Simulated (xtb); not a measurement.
# GFN1-xTB run of WN2H4S2 (WS2(NH2)2)

What is the vertical singlet–triplet gap of WN2H4S2 (WS2(NH2)2) at GFN1-xTB? 

Program for the calculation: xtb 6.7.1.

4 further runs of the same task are left out: 4 set aside as unsound or not needed.

## Step 1: The molecule

WN2H4S2 has 9 atoms, charge 0, and is taken as a singlet. SMILES: `[NH2][W]([NH2])(=[S])=[S]`. Geometry: a GFN2-xTB relaxation, a rough one for these elements and not checked as a minimum. This is one conformer, not always the lowest.

Bond lengths: W1–S2 2.183 Å, W1–S3 2.183 Å, W1–N4 1.963 Å, W1–N7 1.962 Å, N4–H5 1.026 Å, N4–H6 1.026 Å, N7–H8 1.026 Å, N7–H9 1.027 Å. Some angles: S2–W1–S3 109.0°, S2–W1–N4 107.8°, S2–W1–N7 107.9°, S3–W1–N4 107.9°, S3–W1–N7 108.0°, N4–W1–N7 116.1°, W1–N4–H5 126.0°, W1–N4–H6 126.0°, W1–N7–H8 126.0°, W1–N7–H9 126.0°.

## Step 2: Energy and gradient at GFN1-xTB

The input, in.coord:

```
$coord angs
     0.4405300     0.0002900     0.3038100  W
     0.4688500     0.0103400     2.4865900  S
     2.4955600    -0.0056000    -0.4329000  S
    -0.4092000     1.6656200    -0.2931300  N
    -0.1693700     2.1960600    -1.1380700  H
    -1.1126600     2.2038100     0.2251900  H
    -0.4177400    -1.6651400    -0.2794700  N
    -1.1190300    -2.1992300     0.2460100  H
    -0.1769400    -2.2061600    -1.1180300  H
$end
```

Run with:

```bash
$ xtb in.coord --grad --gfn 1 --json --parallel 1 > xtb.out 2> xtb.err
```

Log:

```text
* xtb version 6.7.1
[...]
          :  # basis functions                  46          :
[...]
          :  # electrons                        32          :
[...]
          :  Hamiltonian                  GFN1-xTB          :
[...]
          :  net charge                          0          :
          :  unpaired electrons                  0          :
[...]
   *** convergence criteria satisfied after 10 iterations ***
[...]
         ::                     SUMMARY                     ::
         :::::::::::::::::::::::::::::::::::::::::::::::::::::
         :: total energy             -18.307768356103 Eh    ::
         :: gradient norm              0.033908359680 Eh/a0 ::
         :: HOMO-LUMO gap              2.629201117608 eV    ::
         ::.................................................::
         :: SCC energy               -18.444746852498 Eh    ::
         :: -> electrostatic           0.086743238141 Eh    ::
         :: repulsion energy           0.141349222616 Eh    ::
         :: dispersion energy         -0.004370726220 Eh    ::
         :: halogen bond corr.         0.000000000000 Eh    ::
         :: add. restraining           0.000000000000 Eh    ::
         :: total charge              -0.000000000000 e     ::
         :::::::::::::::::::::::::::::::::::::::::::::::::::::
[...]
        16        2.0000           -0.3832321             -10.4283 (HOMO)
        17                         -0.2866107              -7.7991 (LUMO)
[...]
     #   Z sym  total        # sym  WBO       # sym  WBO       # sym  WBO
 ---------------------------------------------------------------------------
     1  74 W    6.639 --     2 S    2.152     3 S    2.151     7 N    1.096
                             4 N    1.096
     2  16 S    2.474 --     1 W    2.152     3 S    0.196
     3  16 S    2.474 --     1 W    2.151     2 S    0.196
     4   7 N    3.075 --     1 W    1.096     5 H    0.899     6 H    0.899
     5   1 H    0.956 --     4 N    0.899
     6   1 H    0.956 --     4 N    0.899
     7   7 N    3.075 --     1 W    1.096     9 H    0.899     8 H    0.899
     8   1 H    0.956 --     7 N    0.899
     9   1 H    0.956 --     7 N    0.899
 ---------------------------------------------------------------------------
[...]
          | TOTAL ENERGY              -18.307768356103 Eh   |
          | GRADIENT NORM               0.033908359680 Eh/α |
          | HOMO-LUMO GAP               2.629201117608 eV   |
           -------------------------------------------------
[...]
```

Standard error:

```text
normal termination of xtb
```

Run time: 0.055 s. Hardware: 1 thread of Intel Xeon Platinum 8488C (Sapphire Rapids), shared host.

## Step 3: The triplet at the same level

The input, xtb.inp:

```
$chrg 0
$spin 2
$end
```

The input, coord:

```
$coord
      0.832481049681      0.000548020576      0.574117693923  w
      0.885998093531      0.019539768129      4.698974084233  s
      4.715924927571     -0.010582466298     -0.818062439350  s
     -0.773275930197      3.147565627699     -0.553935418912  n
     -0.320062913728      4.149951953246     -2.150640610653  h
     -2.102622669826      4.164597330712      0.425547426004  h
     -0.789414191301     -3.146658559159     -0.528121760049  n
     -2.114660225240     -4.155942385061      0.464891523919  h
     -0.334368140491     -4.169038187104     -2.112770499115  h
$end
```

Run with:

```bash
$ xtb coord --grad --input xtb.inp --gfn1 --json > coord.out 2> xtb.err
```

Log:

```text
* xtb version 6.7.1
[...]
[WARNING] Please study the warnings concerning your input carefully
-1- prog_main_parseArguments: The use of '--gfn1' is discouraged, please use '--gfn 1' next time
########################################################################
[...]
          :  # basis functions                  46          :
[...]
          :  # electrons                        32          :
[...]
          :  Hamiltonian                  GFN1-xTB          :
[...]
          :  net charge                          0          :
          :  unpaired electrons                  2          :
[...]
   *** convergence criteria satisfied after 16 iterations ***
[...]
         ::                     SUMMARY                     ::
         :::::::::::::::::::::::::::::::::::::::::::::::::::::
         :: total energy             -18.205922161633 Eh    ::
         :: gradient norm              0.070831263241 Eh/a0 ::
         :: HOMO-LUMO gap              0.596354705765 eV    ::
         ::.................................................::
         :: SCC energy               -18.342900658023 Eh    ::
         :: -> electrostatic           0.068654396556 Eh    ::
         :: repulsion energy           0.141349222611 Eh    ::
         :: dispersion energy         -0.004370726220 Eh    ::
         :: halogen bond corr.         0.000000000000 Eh    ::
         :: add. restraining           0.000000000000 Eh    ::
         :: total charge               0.000000000087 e     ::
         :::::::::::::::::::::::::::::::::::::::::::::::::::::
[...]
        17        1.0000           -0.2839032              -7.7254 (HOMO)
        18        0.0000           -0.2619876              -7.1290 (LUMO)
[...]
     #   Z sym  total        # sym  WBO       # sym  WBO       # sym  WBO
 ---------------------------------------------------------------------------
     1  74 w    5.929 --     2 s    1.800     3 s    1.799     7 n    1.085
                             4 n    1.084
     2  16 s    2.111 --     1 w    1.800     3 s    0.216
     3  16 s    2.110 --     1 w    1.799     2 s    0.216
     4   7 n    3.015 --     1 w    1.084     6 h    0.900     5 h    0.900
     5   1 h    0.958 --     4 n    0.900
     6   1 h    0.958 --     4 n    0.900
     7   7 n    3.015 --     1 w    1.085     9 h    0.900     8 h    0.900
     8   1 h    0.958 --     7 n    0.900
     9   1 h    0.958 --     7 n    0.900
 ---------------------------------------------------------------------------
[...]
          | TOTAL ENERGY              -18.205922161633 Eh   |
          | GRADIENT NORM               0.070831263241 Eh/α |
          | HOMO-LUMO GAP               0.596354705765 eV   |
           -------------------------------------------------
[...]
```

Standard error:

```text
normal termination of xtb
```

Run time: 0.06 s. Hardware: 1 thread of Intel Xeon Platinum 8488C (Sapphire Rapids), shared host.

## Step 4: Results

Level: GFN1-xTB.

| quantity | value |
| --- | --- |
| singlet: total energy | -18.30777 Eh |
| singlet: dipole moment | 6.28 D |
| singlet: HOMO energy | -10.43 eV |
| singlet: LUMO energy | -7.80 eV |
| singlet: HOMO–LUMO gap | 2.63 eV |
| singlet: dispersion energy | -11.48 kJ/mol |
| singlet: largest force on an atom | 0.783 eV/Å |
| triplet: total energy | -18.20592 Eh |
| triplet: dipole moment | 5.62 D |
| triplet: HOMO energy (partly filled) | -7.73 eV |
| triplet: LUMO energy | -7.13 eV |
| triplet: dispersion energy | -11.48 kJ/mol |
| triplet: largest force on an atom | 2.587 eV/Å |
| vertical energy of the triplet above the singlet | 2.771 eV |

The method runs without spin polarisation, so open shells lack the exchange term that lowers high spin: such gaps come out too high and can have the wrong sign. The largest force (singlet) is 0.78 eV/Å: the shape isn't a stationary point for this species at this level. At this shape the triplet lies 2.77 eV (64 kcal/mol) above the singlet. Mulliken charges (singlet) run from -0.63 on N4 to +1.07 on W1. Mulliken charges (triplet) run from -0.59 on N7 to +0.88 on W1.
